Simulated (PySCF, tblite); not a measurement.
**C3H7Br2FSi: geometry, infrared bands and NMR shifts**

What infrared bands and NMR shifts should C3H7Br2FSi (`CCC[Si](F)(Br)Br`) show?

The runs use tblite 0.8.0 and PySCF 2.14.0, with density-fitted response routines of our own; the level of theory stands in each step. All values are computed, except where a source is named. Atoms are numbered from 0 throughout.

**1. Starting geometry**

14 atoms, charge 0, multiplicity 1; geometry from: force field or distance geometry start.

Bonds of the start (Å): C0–C1 1.49, C1–C2 1.51, C2–Si3 1.86, Si3–F4 1.69, Si3–Br5 2.24, Si3–Br6 2.26, C0–H7 1.11, C0–H8 1.10, C0–H9 1.14, C1–H10 1.12, C1–H11 1.10, C2–H12 1.10, C2–H13 1.13.

**2. Optimising the geometry with GFN2-xTB**

Job settings and geometry (Å):

```
{"job": {"kind": "relax", "xc": "GFN2-xTB", "basis": "xTB"}, "charge": 0, "multiplicity": 1}
C     -1.183000     0.695700     0.531800
C     -0.714400    -0.723200     0.565500
C      0.140400    -0.935900    -0.666300
Si     1.525300     0.300000    -0.570200
F      2.883900    -0.202000    -1.440300
Br     0.956200     2.355800    -1.250000
Br     2.118600     0.461500     1.605600
H     -1.371900     0.963500    -0.531000
H     -0.467900     1.427000     0.944100
H     -2.206300     0.805800     1.026400
H     -0.069100    -0.946900     1.456800
H     -1.563500    -1.429300     0.591300
H      0.454900    -1.985800    -0.703800
H     -0.503900    -0.786700    -1.582200
```

On the command line:

```bash
OMP_NUM_THREADS=1 python probes_run.py task.json out
```

The driver reads the jobs from task.json and runs them one after another.

The program printed:

```text
step      E/eV     max force
  0    -673.31268    2.310
  1    -673.52638    0.964
  2    -673.58506    0.622
  3    -673.62762    0.777
  4    -673.69263    0.601
  5    -673.72344    0.536
  6    -673.76304    0.506
  7    -673.79338    0.665
  8    -673.82008    0.572
  9    -673.84042    0.340
 10    -673.85767    0.359
 11    -673.87353    0.340
 12    -673.88801    0.280
 13    -673.89932    0.245
 14    -673.90740    0.191
 15    -673.91420    0.189
 16    -673.92111    0.215
 17    -673.92639    0.156
 18    -673.92921    0.136
 19    -673.93095    0.109
 20    -673.93261    0.119
 21    -673.93411    0.088
 22    -673.93509    0.063
 23    -673.93571    0.056
 24    -673.93625    0.064
 25    -673.93678    0.072
 26    -673.93717    0.055
 27    -673.93741    0.034
 28    -673.93764    0.043
 29    -673.93798    0.059
 30    -673.93845    0.082
 31    -673.93894    0.074
 32    -673.93929    0.040
 33    -673.93953    0.034
 34    -673.93978    0.046
 35    -673.94010    0.055
 36    -673.94048    0.048
 37    -673.94086    0.046
 38    -673.94118    0.038
 39    -673.94146    0.047
 40    -673.94173    0.046
 41    -673.94198    0.035
 42    -673.94224    0.041
 43    -673.94252    0.049
 44    -673.94285    0.062
 45    -673.94319    0.053
 46    -673.94344    0.033
 47    -673.94360    0.033
 48    -673.94373    0.034
 49    -673.94388    0.038
 50    -673.94406    0.040
 51    -673.94426    0.035
 52    -673.94444    0.038
 53    -673.94460    0.036
 54    -673.94476    0.034
 55    -673.94489    0.040
 56    -673.94497    0.034
 57    -673.94504    0.022
 58    -673.94509    0.019
 59    -673.94519    0.030
 60    -673.94527    0.037
 61    -673.94537    0.029
 62    -673.94541    0.014
 63    -673.94545    0.013
 64    -673.94548    0.020
 65    -673.94552    0.024
 66    -673.94556    0.017
 67    -673.94559    0.015
 68    -673.94563    0.016
 69    -673.94566    0.023
 70    -673.94569    0.020
 71    -673.94571    0.014
 72    -673.94573    0.015
 73    -673.94576    0.018
 74    -673.94582    0.031
 75    -673.94588    0.032
 76    -673.94592    0.018
 77    -673.94594    0.006
```

Step by step: (not every step is listed)

| step | energy from step 0 (eV) | largest force (eV/Å) |
| --- | --- | --- |
| 0 | 0.0000 | 2.3104 |
| 1 | -0.2137 | 0.9639 |
| 2 | -0.2724 | 0.6216 |
| 3 | -0.3149 | 0.7775 |
| 4 | -0.3800 | 0.6009 |
| 5 | -0.4108 | 0.5356 |
| 6 | -0.4504 | 0.5063 |
| 7 | -0.4807 | 0.6651 |
| 8 | -0.5074 | 0.5725 |
| 14 | -0.5947 | 0.1909 |
| 20 | -0.6199 | 0.1195 |
| 26 | -0.6245 | 0.0549 |
| 32 | -0.6266 | 0.0400 |
| 38 | -0.6285 | 0.0375 |
| 44 | -0.6302 | 0.0622 |
| 50 | -0.6314 | 0.0401 |
| 56 | -0.6323 | 0.0338 |
| 62 | -0.6327 | 0.0142 |
| 68 | -0.6330 | 0.0157 |
| 72 | -0.6331 | 0.0147 |
| 73 | -0.6331 | 0.0185 |
| 74 | -0.6331 | 0.0310 |
| 75 | -0.6332 | 0.0322 |
| 76 | -0.6332 | 0.0185 |
| 77 | -0.6333 | 0.0058 |

Distances of close pairs at the start and the end, largest changes first:

| bond | before (Å) | after (Å) | change (Å) |
| --- | --- | --- | --- |
| Si3–F4 | 1.690 | 1.604 | -0.086 |
| Si3–Br6 | 2.261 | 2.202 | -0.059 |
| C0–H9 | 1.142 | 1.087 | -0.055 |
| C2–H13 | 1.130 | 1.093 | -0.037 |
| Si3–Br5 | 2.239 | 2.203 | -0.035 |
| C1–H10 | 1.123 | 1.093 | -0.030 |
| C0–C1 | 1.495 | 1.523 | +0.029 |
| C2–Si3 | 1.859 | 1.886 | +0.027 |

The end geometry stands in the next job.

**3. Infrared spectrum with GFN2-xTB**

Job settings and geometry (Å):

```
{"job": {"kind": "ir", "xc": "GFN2-xTB", "basis": "xTB"}, "charge": 0, "multiplicity": 1}
C     -1.426340     0.668157     0.596890
C     -0.792831    -0.715106     0.519567
C      0.188622    -0.844922    -0.646494
Si     1.685003     0.299392    -0.556587
F      2.890378    -0.361351    -1.382430
Br     1.407405     2.279220    -1.482838
Br     2.463073     0.557739     1.486880
H     -1.890829     0.933796    -0.350891
H     -0.688081     1.429579     0.842190
H     -2.190891     0.688472     1.369168
H     -0.280645    -0.933518     1.460227
H     -1.578558    -1.463708     0.395013
H      0.558279    -1.872458    -0.689995
H     -0.345262    -0.665763    -1.582865
```

The program printed:

```text
mode    cm-1     km/mol
  1      42.3      0.08
  2      72.2      2.26
  3      93.4      3.32
  4     104.8      4.97
  5     144.8      6.59
  6     175.6     44.08
  7     189.1     37.38
  8     227.4      8.83
  9     281.4      5.21
 10     351.9     21.70
 11     420.1      6.55
 12     490.6     65.48
 13     725.9    116.05
 14     771.7     84.23
 15     832.0    178.99
 16     852.6     37.44
 17     943.7      5.07
 18    1028.1     36.61
 19    1070.6      7.33
 20    1119.7      9.63
 21    1199.4      4.50
 22    1244.0      4.54
 23    1303.6     10.16
 24    1347.0      1.57
 25    1425.1      5.40
 26    1460.3      3.69
 27    1496.2      2.76
 28    1506.0      9.09
 29    1507.9      5.28
 30    2954.4     17.74
 31    2965.1     29.92
 32    2972.0     28.52
 33    2985.1     20.29
 34    3024.6     72.81
 35    3031.1     33.83
 36    3050.2     16.55
```

Which atoms move in the most intense modes:

| cm⁻¹ | km/mol | atoms |
| --- | --- | --- |
| 176 | 44.1 | F4 58 %, Br5 17 % |
| 189 | 37.4 | F4 54 %, Br6 13 % |
| 491 | 65.5 | Si3 74 % |
| 726 | 116.0 | Si3 31 %, C2 29 %, H11 11 % |
| 772 | 84.2 | C2 33 %, H12 31 %, H13 14 % |
| 832 | 179.0 | F4 45 %, Si3 35 % |
| 853 | 37.4 | H7 16 %, H10 15 %, H11 13 %, H8 12 % |
| 3025 | 72.8 | H8 81 % |

**4. Shielding tensors: PBE0/pcSseg-1**

The job, as its differences from that of step 3:

```diff
@@ -1,2 +1,2 @@
-{"job": {"kind": "ir", "xc": "GFN2-xTB", "basis": "xTB"}, "charge": 0, "multiplicity": 1}
+{"job": {"kind": "nmr", "xc": "PBE0", "basis": "pcSseg-1"}, "charge": 0, "multiplicity": 1}
 C     -1.426340     0.668157     0.596890
```

With the program's defaults for keys left out, this is: GIAO PBE0/pcSseg-1 NMR shielding, non-relativistic, gas phase.

The program printed:

```text
coarse grid: 59224 points
cycle   1  E = -5654.7208496273  dE = -1.757e+00  |g| = 1.143e+00  |ddm| = 3.604e+00
cycle   2  E = -5654.6594308888  dE =  6.142e-02  |g| = 1.035e+00  |ddm| = 1.212e+00
cycle   3  E = -5654.8036865792  dE = -1.443e-01  |g| = 3.236e-01  |ddm| = 8.886e-01
cycle   4  E = -5654.8184886699  dE = -1.480e-02  |g| = 5.940e-02  |ddm| = 2.056e-01
cycle   5  E = -5654.8189757106  dE = -4.870e-04  |g| = 1.549e-02  |ddm| = 5.349e-02
cycle   6  E = -5654.8190340182  dE = -5.831e-05  |g| = 2.635e-03  |ddm| = 1.549e-02
cycle   7  E = -5654.8190351888  dE = -1.171e-06  |g| = 7.501e-04  |ddm| = 2.705e-03
final grid: 120912 points
cycle   8  E = -5654.8190102521  dE = -5.475e-08  |g| = 8.531e-04  |ddm| = 2.219e-03
cycle   9  E = -5654.8190101837  dE =  6.840e-08  |g| = 9.955e-04  |ddm| = 1.460e-03
cycle  10  E = -5654.8190104089  dE = -2.252e-07  |g| = 9.931e-05  |ddm| = 8.488e-04
cycle  11  E = -5654.8190104105  dE = -1.580e-09  |g| = 8.126e-06  |ddm| = 9.576e-05
cycle  12  E = -5654.8190104105  dE = -7.276e-12  |g| = 3.917e-06  |ddm| = 1.196e-05
converged SCF energy = -5654.8190104105

GIAO shielding tensors (ppm)
atom      isotropic    diamagn.    paramagn.     s11        s22        s33       span
  0 C      168.113     249.224     -81.111    159.186    163.543    181.610     22.425
  1 C      165.755     247.328     -81.573    160.480    164.898    171.886     11.406
  2 C      156.003     255.377     -99.373    143.284    156.722    168.004     24.721
  3 Si     306.479     873.563    -567.084    286.032    297.165    336.239     50.207
  4 F      272.795     464.732    -191.937    228.536    277.201    312.648     84.111
  5 Br    2335.260    3125.193    -789.933   2018.485   2191.146   2796.151    777.667
  6 Br    2443.928    3125.464    -681.536   2110.650   2370.625   2850.510    739.860
  7 H       30.821      31.029      -0.207     26.990     29.219     36.254      9.264
  8 H       30.541      31.531      -0.990     25.929     31.321     34.372      8.444
  9 H       30.458      29.367       1.091     25.730     27.049     38.596     12.865
 10 H       29.877      31.641      -1.764     25.484     29.891     34.257      8.773
 11 H       29.973      30.453      -0.480     24.167     27.773     37.980     13.813
 12 H       30.014      30.492      -0.478     24.964     28.377     36.702     11.737
 13 H       30.293      31.683      -1.390     26.435     29.087     35.358      8.924
```

Wall time 83 s (1 thread of Arm Neoverse N1, shared host); peak memory 1.1 GiB.

The references, computed at this level on geometries of the same kind, shield at (ppm): ¹H TMS 31.72, ¹³C TMS 186.9, ²⁹Si TMS 349.2, ¹⁹F CFCl3 170.9, ⁷⁹Br HBr 2622. Their shielding less the atom's gives the shift. The references are single molecules in the gas phase, so shifts against H2O, NH3, PH3, H3PO4 or CFCl3 are not on the usual liquid scales and can be off by tens of ppm. Atoms listed in one row are averaged.

| atoms | environment | σ (ppm) | δ (ppm) | δ scaled to CDCl3 |
| --- | --- | --- | --- | --- |
| C2 | sp3 CH2 bonded to Si | 156.0 | 30.9 | 28.3 |
| C1 | sp3 CH2 | 165.8 | 21.2 | 18.7 |
| C0 | methyl carbon | 168.1 | 18.8 | 16.4 |
| H10, H11 | hydrogen on an sp3 CH2 | 29.93 | 1.79 | 1.79 |
| H12, H13 | hydrogen on an sp3 CH2 bonded to Si | 30.15 | 1.56 | 1.58 |
| H7, H8, H9 | hydrogen on a methyl carbon | 30.61 | 1.11 | 1.15 |
| Si3 | silicon bonded to C, 2 Br, F | 306.5 | 42.7 | – |
| F4 | fluorine bonded to Si | 272.8 | -101.8 | – |
| Br5, Br6 | bromine bonded to Si | 2390 | 232 | – |

The scaled column applies a straight-line fit of computed shieldings to shifts measured in CDCl3, with any fitted terms for Cl, Br or S neighbours, and one for carbons that bear F (root-mean-square error 0.16 ppm for H, 1.9 ppm for C).

The run also stored atomic charges by several schemes (e):

| atoms | Mulliken | IAO | Hirshfeld | ESP fit |
| --- | --- | --- | --- | --- |
| C0 | -0.30 | -0.42 | -0.12 | -0.14 |
| C1 | -0.27 | -0.24 | -0.07 | 0.01 |
| C2 | -0.55 | -0.56 | -0.15 | -0.08 |
| Si3 | 1.24 | 1.17 | 0.41 | 0.12 |
| F4 | -0.39 | -0.52 | -0.20 | -0.16 |
| Br5, Br6 | -0.34 | -0.23 | -0.08 | -0.04 |

Mayer bond orders: C0–C1 1.05, C1–C2 1.04, C2–Si3 0.93, Si3–F4 0.97, Si3–Br5 0.95, Si3–Br6 0.94.

**5. Results**

| quantity | value |
| --- | --- |
| strongest single infrared mode (GFN2-xTB) | 832 cm⁻¹, 179 km/mol |
| zero-point energy (GFN2-xTB) | 62.1 kcal/mol |
| ¹³C shifts against TMS (PBE0/pcSseg-1) | 30.9, 21.2, 18.8 ppm |
| ¹H shifts against TMS (PBE0/pcSseg-1, means over atoms taken as alike) | 1.79, 1.56, 1.11 ppm |
| ²⁹Si shifts against TMS (PBE0/pcSseg-1) | 42.7 ppm |
| ¹⁹F shifts against CFCl3 (PBE0/pcSseg-1) | -101.8 ppm |
| ⁷⁹Br shifts against HBr (PBE0/pcSseg-1, means over atoms taken as alike) | 232 ppm |

Relaxing lowered the energy by 0.633 eV in 77 steps; the close pair that moved most is Si3–F4, from 1.690 to 1.604 Å. No mode is imaginary among the 36: a minimum at this level. The strongest single mode, at 832 cm⁻¹, moves mainly F4 and Si3. GFN2-xTB is a fitted tight-binding method: band positions and strengths are rough. Its intensities can rank the bands wrongly. At PBE0/pcSseg-1: The largest span, 759 ppm, is at Br5, Br6, where the paramagnetic term is -736 ppm. Spin-orbit coupling is left out, which matters for shieldings and couplings at and beside the heavy atoms.
